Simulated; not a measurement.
**CrB2Mo: what a guessed cell relaxes into**

The task: take a trial cell of CrB2Mo to zero force and stress.

Program: an electronic-structure code. Level of theory: DFT PBE, scalar-relativistic, plane waves, PAW. These are calculated values, not measurements.

**1. The structure to begin with**

It takes space group P-6m2 (No. 187, hexagonal). Conventional cell: a = 3.202 Å, b = 3.202 Å, c = 5.363 Å, α = 90.00°, β = 90.00°, γ = 120.00°. Cr (site symmetry -6m2) has 2 B at 2.68 Å as nearest neighbours. B (site symmetry -6m2) is surrounded by 3 B at 1.85 Å and 3 Mo at 1.85 Å. Around B (site symmetry -6m2) lie 3 Mo at 1.85 Å and 3 B at 1.85 Å. Mo (site symmetry -6m2) is surrounded by 6 B at 1.85 Å.

As a file:

```cif
data_structure
_symmetry_space_group_name_H-M 'P-6m2'
_symmetry_Int_Tables_number 187
_cell_length_a 3.2019
_cell_length_b 3.2019
_cell_length_c 5.3628
_cell_angle_alpha 90.000
_cell_angle_beta 90.000
_cell_angle_gamma 120.000
_cell_volume 47.62
loop_
_atom_site_label
_atom_site_type_symbol
_atom_site_symmetry_multiplicity
_atom_site_Wyckoff_symbol
_atom_site_fract_x
_atom_site_fract_y
_atom_site_fract_z
_atom_site_occupancy
Cr1 Cr 1 a 0.00000 0.00000 0.00000 1
B1 B 1 f 0.66667 0.33333 0.50000 1
B2 B 1 b 0.00000 0.00000 0.50000 1
Mo1 Mo 1 d 0.33333 0.66667 0.50000 1
```

The cell is invented: random cell by space group and Wyckoff sites (P-6m2, No. 187). The dimensions are guesses.

**2. A first look at the guess**

input.yaml

```yaml
crystal:
  lattice:
    - [3.20194162, 0.0, 0.0]
    - [-1.60097081, 2.77296278, 0.0]
    - [0.0, 0.0, 5.36278568]
  atoms:
    - { symbol: Cr, position: [0.33333333, 0.66666667, 0.0], spin: 3.0 }
    - { symbol: B, position: [0.0, 0.0, 0.5] }
    - { symbol: B, position: [0.33333333, 0.66666667, 0.5] }
    - { symbol: Mo, position: [0.66666667, 0.33333333, 0.5] }
basis:
  ecutwfc: 420
kpoints:
  mp_grid: { grid: [6, 6, 4] }
hamiltonian:
  xc: pbe
scf:
  occupations: { method: gaussian, width: 0.1 }
  lower_state_search: "off"
output:
  forces: true
  stress: true
  eigenvalues: true
  populations: true
magnetization:
  spin_polarized: true
```

The run is started by

```sh
$ dft run input.yaml --threads 1 --pin off --max-ram 2560MiB --backend cpu --events-out ev --progress --plain --runs-dir out
```

Log, shortened:

```text
Warning: RAYON_NUM_THREADS=1 ignored (pool sized by the plan → 1); use --threads N
[...]
Pseudopotentials: kind: paw
Pseudopotential: Cr, paw, valence charge 14, recommended cutoff 420 eV (normal), Cr.paw
Pseudopotential: B, paw, valence charge 3, recommended cutoff 420 eV (normal), B.paw
Pseudopotential: Mo, paw, valence charge 14, recommended cutoff 420 eV (normal), Mo.paw
Functional definition: PBE
[...]
Crystal: 4 atoms, lattice volume = 47.615 Å³
Basis set: ecut = 420 eV, 953 PW (Γ), exchange–correlation on 48×48×72 points (8 copies of the dense FFT grid, shifted against one another)
Bands: 23, of which v1, the nominal top of the filled ones, is band 17 counted from 1 (16 counted from 0)
Symmetry: 12 space group operations
[...]
Fermi energy:    14.369047 eV
[...]
--- Forces (eV/Å), atoms counted from 1 ---
  atom   1  Cr     0.00000000     0.00000000     0.00000000
  atom   2  B      0.00000000     0.00000000     0.00000000
  atom   3  B      0.00000000    -0.00000000     0.00000000
  atom   4  Mo     0.00000000    -0.00000000     0.00000000
[...]
--- Stress (GPa, compression-positive) ---
      114.611341       0.000000       0.000000
        0.000000     114.611341       0.000000
        0.000000       0.000000     -17.972603
  P = ⅓ Tr σ = 70.4167 GPa (704.167 kbar)
--- Band table (eV; the first three rows and the last of 42) ---
[... band rows left out ...]
[...]
--- Löwdin populations: 4 sites ---
  site symbol       q [e]    m [muB]
     0     Cr     13.4686     4.2021
     1      B      3.0677    -0.0091
     2      B      3.1305    -0.0160
     3     Mo     14.1450    -0.3831
  spilling = 0.005537 (of n_electrons = 34.000000)
```

Run time: 4.6 s. Hardware: 1 thread of Intel Xeon 6975P-C (Granite Rapids), shared host; peak memory 0.4 GiB.

Site by site:

```
atom  moment in the atom's sphere (μB)  Löwdin electrons
 Cr1                              3.64             13.47
  B2                              0.02              3.07
  B3                             -0.01              3.13
 Mo4                             -0.14             14.14
```

The Löwdin counts miss 0.19 of the 34 electrons, which the atomic orbitals do not span, so they are no charges.

Read-out: pressure 70.4 GPa, largest force 0.00 eV/Å, gap on this mesh none (metal). A guess like this is first relaxed loosely on the coarse mesh.

**3. Coarse relaxation**

Edit input.yaml of step 2 so:

```diff
@@ -26 +26,6 @@
   spin_polarized: true
+relax:
+  adjacent_minimum: "off"
+  f_tol: 0.04
+  max_steps: 70
+  cell: { stress_tol: 0.4 }
```

The run is started by

```sh
$ dft run input.yaml --threads 1 --pin off --max-ram 2560MiB --backend cpu --events-out ev --progress --plain --runs-dir out
```

Log:

```text
Warning: RAYON_NUM_THREADS=1 ignored (pool sized by the plan → 1); use --threads N
Engine: dft, x86_64-unknown-linux-gnu
[... 5 set-up lines as earlier in the session ...]
  parameter kappa = 0.804
  parameter beta = 0.06672455060314922
  exchange = pbe_x(kappa = kappa, mu = beta*pi^2/3)
  correlation = pbe_c(beta = beta)
Crystal: 4 atoms, lattice volume = 47.615 Å³
Basis set: ecut = 420 eV, 953 PW (Γ), exchange–correlation on 48×48×72 points (8 copies of the dense FFT grid, shifted against one another)
Bands: 23, of which v1, the nominal top of the filled ones, is band 17 counted from 1 (16 counted from 0)
[... 1 set-up line as earlier in the session ...]
Space group: P-6m2 (ITA 187), of the structure as read, at distance tolerance 3.6e-5 Å
Magnetic group: BNS 187.209 (UNI 1439), of the structure as read, at distance tolerance 3.6e-5 Å
k-points: 21 of 144 (time reversal used)
Non-local potential: Cr, projectors of the file, l = 0: 3, l = 1: 2, l = 2: 3, l = 3: 1
Non-local potential: B, projectors of the file, l = 0: 2, l = 1: 2, l = 2: 1
Non-local potential: Mo, projectors of the file, l = 0: 3, l = 1: 2, l = 2: 2, l = 3: 1
PAW form: soft (Blöchl's): semilocal exchange-correlation on the pseudo side does not see the compensation charge
PAW one-centre angular grid: Cr, 590 points (default); XC on 64 Gauss nodes
PAW one-centre angular grid: B, 110 points (default); XC on 64 Gauss nodes
PAW one-centre angular grid: Mo, 590 points (default); XC on 64 Gauss nodes
Initial density: superposition of atomic densities (chi_scale 0.1, normalization cell)
Starting moments: Σ|m| = 3 μB on 1 of 4 sites
Initial wavefunctions: pseudopotential atomic-orbital guess
Functional: x = pbe(κ = 0.804, μ = 0.2195149727645171), c = pbe(β = 0.06672455060314922)
SCF iter   1: F=—  HF=-8649.766648 eV  |F-HF|=—  |Δ(HF+E_count)|=         —  Δρ=2.82e-1 (↑2.82e-1 ↓1.11e-1)  dr2=1.78e2  dr2_m=4.17e0  M=0.734 μB ∫|m|=0.889 μB  β_m=0.30  ethr=3.10e-3  ⟨swp⟩=5.7  Hψ=4219  notcnv=0
preconditioner: auto → Kerker (q_TF=auto, 2.579 Å⁻¹)  [metal: Δε(μ)=0.016 eV  Ē_g=8.968 eV  σ=0.100 eV  W_gap=0.09  n_scr=22 (ndim 8)  ℏωp=22.8 eV  f_vac=0.000  D(μ)=5.55/eV (n_scr^D=84)]
spin=Collinear: Kerker preconditioning applied to the charge; magnetization (m = ρ↑ − ρ↓) channel mixes plain (no charge-response kernel on spin).
SCF iter   2: F=—  HF=-8639.336945 eV  |F-HF|=—  |Δ(HF+E_count)|=    1.04e1  Δρ=1.75e-1 (↑1.75e-1 ↓6.87e-2)  dr2=2.75e1  dr2_m=1.62e0  M=3.612 μB ∫|m|=3.746 μB  β_m=0.30  ethr=3.10e-3  ⟨swp⟩=4.0  Hψ=2711  notcnv=0  defer=57
Mixer restart at iter 2: flushing history
preconditioner: auto → Resta (q_TF=auto, 2.579 Å⁻¹)  ε∞=12.9  [insulator: Δε(μ)=0.099 eV  Ē_g=6.618 eV  σ=0.100 eV  W_gap=0.50  n_scr=22 (ndim 8)  ℏωp=22.8 eV  f_vac=0.000  D(μ)=2.64/eV (n_scr^D=22)  ε∞_Penn≈12.9]
spin=Collinear: Resta preconditioning applied to the charge; magnetization (m = ρ↑ − ρ↓) channel mixes plain (no charge-response kernel on spin).
spin-set hold released at iteration 2 (the charge has settled, or the pull on large starting moments outlasts its swing): the magnetisation degrees of freedom join the quasi-Newton model from the next iteration; the mixer history was flushed
SCF iter   3: F=—  HF=-8638.499870 eV  |F-HF|=—  |Δ(HF+E_count)|=   8.37e-1  Δρ=1.65e-1 (↑1.65e-1 ↓6.56e-2)  dr2=6.10e1  dr2_m=1.52e0  M=1.876 μB ∫|m|=2.304 μB  β_m=0.23  ethr=3.10e-3  ⟨swp⟩=3.7  Hψ=2599  notcnv=0  defer=33
SCF iter   4: F=—  HF=-8636.115488 eV  |F-HF|=—  |Δ(HF+E_count)|=    2.38e0  Δρ=7.47e-2 (↑7.47e-2 ↓3.20e-2)  dr2=1.90e0  dr2_m=9.72e-1  M=3.780 μB ∫|m|=4.140 μB  β_m=0.15  ethr=3.10e-3  ⟨swp⟩=3.0  Hψ=2376  notcnv=0  defer=33
SCF iter   5: F=—  HF=-8636.004685 eV  |F-HF|=—  |Δ(HF+E_count)|=   1.11e-1  Δρ=6.05e-2 (↑6.05e-2 ↓2.57e-2)  dr2=1.24e0  dr2_m=6.44e-1  M=3.858 μB ∫|m|=4.273 μB  β_m=0.28  ethr=3.10e-3  ⟨swp⟩=2.0  Hψ=1346  notcnv=0  defer=32
SCF iter   6: F=—  HF=-8635.837508 eV  |F-HF|=—  |Δ(HF+E_count)|=   1.67e-1  Δρ=1.47e-2 (↑1.47e-2 ↓8.61e-3)  dr2=2.30e-1  dr2_m=3.21e-2  M=3.885 μB ∫|m|=4.433 μB  β_m=0.43  ethr=3.10e-3  ⟨swp⟩=2.9  Hψ=1627  notcnv=0  defer=32
SCF iter   7: F=—  HF=-8635.791870 eV  |F-HF|=—  |Δ(HF+E_count)|=   4.56e-2  Δρ=7.43e-3 (↑7.43e-3 ↓4.85e-3)  dr2=4.20e-2  dr2_m=1.39e-2  M=3.876 μB ∫|m|=4.532 μB  β_m=0.72  ethr=6.77e-4  ⟨swp⟩=2.5  Hψ=1858  notcnv=0  defer=34
SCF iter   8: F=—  HF=-8635.790707 eV  |F-HF|=—  |Δ(HF+E_count)|=   1.16e-3  Δρ=4.36e-3 (↑4.36e-3 ↓1.30e-3)  dr2=1.77e-2  dr2_m=2.68e-3  M=3.832 μB ∫|m|=4.547 μB  β_m=0.86  ethr=1.24e-4  ⟨swp⟩=2.0  Hψ=1273  notcnv=0  defer=34
SCF iter   9: F=—  HF=-8635.790225 eV  |F-HF|=—  |Δ(HF+E_count)|=   4.81e-4  Δρ=2.28e-3 (↑2.28e-3 ↓6.09e-4)  dr2=4.64e-3  dr2_m=7.01e-4  M=3.830 μB ∫|m|=4.557 μB  β_m=0.82  ethr=5.21e-5  ⟨swp⟩=1.0  Hψ=940  notcnv=0  defer=34
SCF iter  10: F=—  HF=-8635.789943 eV  |F-HF|=—  |Δ(HF+E_count)|=   2.82e-4  Δρ=9.86e-4 (↑9.86e-4 ↓4.49e-4)  dr2=7.25e-4  dr2_m=1.86e-4  M=3.830 μB ∫|m|=4.564 μB  β_m=0.91  ethr=1.37e-5  ⟨swp⟩=1.0  Hψ=933  notcnv=0  defer=34
SCF iter  11: F=—  HF=-8635.789933 eV  |F-HF|=—  |Δ(HF+E_count)|=   9.62e-6  Δρ=4.72e-4 (↑4.72e-4 ↓3.17e-4)  dr2=5.99e-5  dr2_m=5.92e-5  M=3.826 μB ∫|m|=4.562 μB  β_m=0.95  ethr=2.13e-6  ⟨swp⟩=1.7  Hψ=983  notcnv=0  defer=34
SCF iter  12: F=—  HF=-8635.789957 eV  |F-HF|=—  |Δ(HF+E_count)|=   2.36e-5  Δρ=1.46e-4 (↑1.05e-4 ↓1.46e-4)  dr2=6.80e-6  dr2_m=6.37e-6  M=3.824 μB ∫|m|=4.560 μB  β_m=0.98  ethr=1.76e-7  ⟨swp⟩=2.0  Hψ=1317  notcnv=0  defer=34
SCF iter  13: F=—  HF=-8635.789961 eV  |F-HF|=—  |Δ(HF+E_count)|=   4.32e-6  Δρ=1.38e-5 (↑1.22e-5 ↓1.38e-5)  dr2=3.97e-7  dr2_m=2.53e-8  M=3.822 μB ∫|m|=4.557 μB  β_m=0.99  ethr=2.00e-8  ⟨swp⟩=2.3  Hψ=1316  notcnv=0  defer=34
SCF iter  14: F=—  HF=-8635.789961 eV  |F-HF|=—  |Δ(HF+E_count)|=   1.25e-7  Δρ=2.07e-5 (↑2.07e-5 ↓4.48e-6)  dr2=4.24e-7  dr2_m=3.86e-8  M=3.821 μB ∫|m|=4.557 μB  β_m=0.99  ethr=2.94e-10  ⟨swp⟩=8.0  Hψ=4269  notcnv=0
SCF iter  15: F=—  HF=-8635.789961 eV  |F-HF|=—  |Δ(HF+E_count)|=   1.64e-8  Δρ=1.27e-5 (↑1.27e-5 ↓5.10e-6)  dr2=1.63e-7  dr2_m=1.53e-8  M=3.821 μB ∫|m|=4.556 μB  β_m=0.85  ethr=1.17e-9  ⟨swp⟩=1.9  Hψ=1058  notcnv=0
SCF iter  16: F=-8635.789961 eV  HF=-8635.789961 eV  |F-HF|=2.78e-9  |Δ(HF+E_count)|=   1.02e-8  Δρ=1.97e-6 (↑1.97e-6 ↓1.18e-6)  dr2=3.72e-9  dr2_m=5.73e-10  M=3.821 μB ∫|m|=4.557 μB  ethr=2.94e-10  ⟨swp⟩=3.2  Hψ=2475  notcnv=0
SCF 1 converged in 16 iterations: F = -8635.789961 eV  dr2 = 3.72e-9
relax step   1: F+E_penalty+E_count = -8635.78996125 eV  Δ(F+E_penalty+E_count) = +0.000e0 eV  max|allowed force component| = 2.937e-16 eV/Å  Δτ_max = 0.0000 Å  P = +70.417 GPa  Ω = 47.615 Å³  (16 SCF iters, dr2 threshold 1.00e-7 eV, accepted)
[... from here on, the SCF cycles and remarks between the steps are left out ...]
relax step   2: F+E_penalty+E_count = -8638.49454320 eV  Δ(F+E_penalty+E_count) = -2.705e0 eV  max|allowed force component| = 3.657e-16 eV/Å  Δτ_max = 0.0000 Å  P = +35.955 GPa  Ω = 51.306 Å³  energy of the carried Pulay correction = -3.106e-3 eV  (10 SCF iters, dr2 threshold 4.00e-7 eV, accepted)
relax step   3: F+E_penalty+E_count = -8640.17543507 eV  Δ(F+E_penalty+E_count) = -1.681e0 eV  max|allowed force component| = 1.936e-16 eV/Å  Δτ_max = 0.0000 Å  P = +15.435 GPa  Ω = 53.110 Å³  energy of the carried Pulay correction = -4.477e-3 eV  (9 SCF iters, dr2 threshold 4.00e-7 eV, accepted)
relax step   4: F+E_penalty+E_count = -8640.99965783 eV  Δ(F+E_penalty+E_count) = -8.242e-1 eV  max|allowed force component| = 1.820e-16 eV/Å  Δτ_max = 0.0000 Å  P = +6.157 GPa  Ω = 53.026 Å³  energy of the carried Pulay correction = -4.329e-3 eV  (11 SCF iters, dr2 threshold 4.00e-7 eV, accepted)
relax step   5: F+E_penalty+E_count = -8641.48215972 eV  Δ(F+E_penalty+E_count) = -4.825e-1 eV  max|allowed force component| = 1.402e-16 eV/Å  Δτ_max = 0.0000 Å  P = +1.838 GPa  Ω = 51.888 Å³  energy of the carried Pulay correction = -3.339e-3 eV  (10 SCF iters, dr2 threshold 4.00e-7 eV, accepted)
relax step   6: F+E_penalty+E_count = -8641.78051649 eV  Δ(F+E_penalty+E_count) = -2.984e-1 eV  max|allowed force component| = 4.510e-16 eV/Å  Δτ_max = 0.0000 Å  P = +1.824 GPa  Ω = 50.077 Å³  energy of the carried Pulay correction = -1.768e-3 eV  (12 SCF iters, dr2 threshold 4.00e-7 eV, accepted)
relax step   7: F+E_penalty+E_count = -8641.86278648 eV  Δ(F+E_penalty+E_count) = -8.227e-2 eV  max|allowed force component| = 2.527e-16 eV/Å  Δτ_max = 0.0000 Å  P = -0.306 GPa  Ω = 48.880 Å³  energy of the carried Pulay correction = -6.669e-4 eV  (9 SCF iters, dr2 threshold 4.00e-7 eV, accepted)
relax step   8: F+E_penalty+E_count = -8641.87817859 eV  Δ(F+E_penalty+E_count) = -1.539e-2 eV  max|allowed force component| = 3.377e-16 eV/Å  Δτ_max = 0.0000 Å  P = -0.459 GPa  Ω = 49.423 Å³  energy of the carried Pulay correction = -1.160e-3 eV  (10 SCF iters, dr2 threshold 4.00e-7 eV, accepted)
relax step   9: F+E_penalty+E_count = -8641.87924847 eV  Δ(F+E_penalty+E_count) = -1.070e-3 eV  max|allowed force component| = 4.372e-16 eV/Å  Δτ_max = 0.0000 Å  P = -0.066 GPa  Ω = 49.221 Å³  energy of the carried Pulay correction = -9.820e-4 eV  (7 SCF iters, dr2 threshold 4.00e-7 eV, accepted)
relax step  10: F+E_penalty+E_count = -8641.97383654 eV  Δ(F+E_penalty+E_count) = -9.459e-2 eV  max|allowed force component| = 3.348e-16 eV/Å  Δτ_max = 0.0000 Å  P = +2.443 GPa  Ω = 49.221 Å³  stress off target by 3.61e0 GPa  SCF on the basis re-selected at this cell (its energy is not comparable with the rows above)  (8 SCF iters)
relax step  11: F+E_penalty+E_count = -8641.98125702 eV  Δ(F+E_penalty+E_count) = -7.420e-3 eV  max|allowed force component| = 1.746e-16 eV/Å  Δτ_max = 0.0000 Å  P = +0.246 GPa  Ω = 49.761 Å³  energy of the carried Pulay correction = -4.220e-4 eV  (8 SCF iters, dr2 threshold 4.00e-7 eV, accepted)
relax step  12: F+E_penalty+E_count = -8641.98164774 eV  Δ(F+E_penalty+E_count) = -3.907e-4 eV  max|allowed force component| = 1.503e-16 eV/Å  Δτ_max = 0.0000 Å  P = +0.242 GPa  Ω = 49.761 Å³  stress off target by 3.75e-1 GPa  SCF on the basis re-selected at this cell (its energy is not comparable with the rows above)  (5 SCF iters)
basis re-selected at this cell: Δ(F+E_penalty+E_count) = -3.907e-4 eV, ΔP = -0.004 GPa vs the last step (what re-selecting the basis moved, of the pressure what is left beyond the Pulay correction that the steps carried, after the strain that the cell walked since its last selection, with what the two solves' SCF thresholds leave and, on support functions, any second-order correction that the steps lacked; it is no measure of the basis error at this ecutwfc). This SCF's stress stands 3.75e-1 GPa from its target on what of the cell is left free (relax.cell.stress_tol is 4.00e-1 GPa) and its largest allowed force component is 1.50e-16 eV/Å (relax.f_tol is 4.00e-2 eV/Å): within both
SCF converged after 5 iterations
Magnetization: 2.3844 μB (18.1922 up, 15.8078 down)
Absolute magnetization: 3.1757 μB (∫|ρ↑−ρ↓|, with the PAW one-centre terms)
Spin contamination: 0.3560 ħ² per cell (⟨S²⟩ above its minimum at these occupations)
Per-site moments (μB) at R_I (Å): [(2.13211932110086, 0.8254516662786833), (-0.0015171031488304082, 0.9023873344606531), (-0.05145748113426476, 0.8254516662786833), (-0.1842518724436591, 0.9023873344606531)]
Free energy (F): -8641.981648 eV
Harris-Foulkes:  -8641.981648 eV  (|F-HF|=5.58e-10)
Internal energy: -8641.970592 eV  (E = F + TS)
E sigma→0 (E₀):  -8641.976120 eV
Entropy (-TS):   -0.011055 eV (-2.764 meV/atom)
Fermi energy:    13.206907 eV
--- Per-component energies (eV) ---
  E_band       = -336.527568
  E_kinetic    = 878.361232
  E_local      = -2817.398915  (includes V_loc(G=0)·N_el)
  E_nonlocal   = 250.468193
  E_hartree    = 1112.567431
  E_xc         = -384.626631
  E_vxc        = -479.724466  (∫ρ·V_xc dr)
  E_paw        = -4556.692114  (= ΣΔE_a)
  E_vpaw       = -393.368312  (= ΣTr[D̂ρ^β])
  E_aug_tail   = 0.000383  (compensation charges beyond the density's cutoff)
  E_ewald      = -3124.650173
  E_smearing   = -0.011055  (= −TS)
  E_closure    = -0.000000  (closes the sum)
  Σ components = -8641.981648   (vs F -8641.981648, Δ=0.00e0)
--- Forces (eV/Å), atoms counted from 1 ---
  atom   1  Cr    -0.00000000     0.00000000     0.00000000
  atom   2  B      0.00000000     0.00000000     0.00000000
  atom   3  B      0.00000000    -0.00000000     0.00000000
  atom   4  Mo    -0.00000000    -0.00000000     0.00000000
  max |Σ_I F_I| component: 2.08e-17 eV/Å
--- Stress (GPa, compression-positive) ---
        0.375413       0.000000       0.000000
        0.000000       0.375413       0.000000
        0.000000       0.000000      -0.025853
  P = ⅓ Tr σ = 0.2417 GPa (2.417 kbar)
--- Band table (eV; the first three rows and the last of 42) ---
  k-point 0 ↑: bands = ["-59.1750", "-46.9480", "-30.5848", "-30.5848", "-30.4697", "-21.1549", "-21.1549", "-21.0569", "2.0970", "7.7736", "7.7736", "9.4683", "11.0231", "11.6005", "11.7400", "11.7400", "12.1277", "12.1277", "14.4481", "14.4481", "16.2839", "17.8119", "17.8119"]
  k-point 1 ↑: bands = ["-59.1750", "-46.9479", "-30.5844", "-30.5844", "-30.4683", "-21.1547", "-21.1547", "-21.0675", "2.4466", "7.5967", "7.5967", "8.7860", "10.1649", "11.7078", "11.7078", "12.3248", "12.3248", "13.1089", "14.5830", "14.5830", "15.0136", "18.0462", "18.0462"]
  k-point 2 ↑: bands = ["-59.1751", "-46.9477", "-30.5841", "-30.5841", "-30.4668", "-21.1545", "-21.1545", "-21.0781", "2.8903", "7.4431", "7.4431", "7.6689", "10.5610", "11.4295", "11.4295", "12.9620", "12.9620", "13.8538", "14.2909", "14.4520", "14.4520", "18.0957", "18.4080"]
  k-point 20 ↓: bands = ["-56.5424", "-47.1150", "-28.1122", "-27.8825", "-27.8808", "-21.4008", "-21.3955", "-21.2798", "6.0862", "6.1923", "7.8522", "8.8336", "9.6701", "11.9149", "12.8661", "13.5016", "13.5969", "13.6469", "14.4954", "16.2604", "16.5315", "17.0368", "17.8267"]
--- Relaxed structure (10 steps of the walk, 10 accepted, 2 SCFs on fresh bases) ---
  F+E_penalty+E_count = -8641.98164774 eV   max|allowed force component| = 1.503e-16 eV/Å   (the final SCF, on the basis selected at the relaxed cell)
  cell:  # Å, volume = 49.7608 Å³
    - [3.7890441488303064, 1.5879666392836994e-33, 0.0]
    - [-1.8945220744151532, 3.28140848894783, 0.0]
    - [0.0, 0.0, 4.002189897108768]
  atoms:
    - { symbol: Cr, position: [0.3333333333333333, 0.6666666666666666, 0.0] }
    - { symbol: B, position: [2.77555757190265e-17, -6.476300983873252e-17, 0.49999999999999994] }
    - { symbol: B, position: [0.3333333333333333, 0.6666666666666666, 0.49999999999999994] }
    - { symbol: Mo, position: [0.6666666666666669, 0.3333333333333332, 0.49999999999999994] }
--- Löwdin populations: 4 sites ---
  site symbol       q [e]    m [muB]
     0     Cr     13.3649     2.8445
     1      B      3.2845    -0.0184
     2      B      3.4510    -0.0939
     3     Mo     13.7740    -0.3536
  spilling = 0.003693 (of n_electrons = 34.000000)
```

Run time: 39 s. Hardware: 1 thread of Intel Xeon 6975P-C (Granite Rapids), shared host; peak memory 0.4 GiB.

Relaxation path:

| step | E - E(step 1) (eV/cell) | largest force component (eV/Å) | pressure (GPa) | volume (Å³) |
| --- | --- | --- | --- | --- |
| 1 | 0.0000 | 0.0000 | 70.42 | 47.62 |
| 2 | -2.7046 | 0.0000 | 35.96 | 51.31 |
| 3 | -4.3855 | 0.0000 | 15.43 | 53.11 |
| 4 | -5.2097 | 0.0000 | 6.16 | 53.03 |
| 5 | -5.6922 | 0.0000 | 1.84 | 51.89 |
| 6 | -5.9906 | 0.0000 | 1.82 | 50.08 |
| 7 | -6.0728 | 0.0000 | -0.31 | 48.88 |
| 8 | -6.0882 | 0.0000 | -0.46 | 49.42 |
| 9 | -6.0893 | 0.0000 | -0.07 | 49.22 |
| 10 | -6.1839 | 0.0000 | 2.44 | 49.22 |
| 11 | -6.1913 | 0.0000 | 0.25 | 49.76 |
| 12 | -6.1917 | 0.0000 | 0.24 | 49.76 |

Step 1 is the start. Steps 10, 12 each repeat the geometry before them on a plane-wave basis chosen anew, so the energy can jump there without any move.

|  | before | after | change |
| --- | --- | --- | --- |
| a (Å) | 3.202 | 3.789 | +18.3 % |
| b (Å) | 3.202 | 3.789 | +18.3 % |
| c (Å) | 5.363 | 4.002 | -25.4 % |
| volume (Å³/atom) | 11.90 | 12.44 | +4.5 % |
| shortest distance (Å) | 1.849 | 2.001 | +8.2 % |
| space group (0.01 Å) | P-6m2 | P-6m2 | same |

Forces and stress were held to the start's 12 operations: a distortion of lower symmetry was not tested.

Per atom:

```
atom  moment in the atom's sphere (μB)  Löwdin electrons
 Cr1                              2.13             13.36
  B2                              0.00              3.28
  B3                             -0.05              3.45
 Mo4                             -0.18             13.77
```

(Part 1 of 3 ends here.)
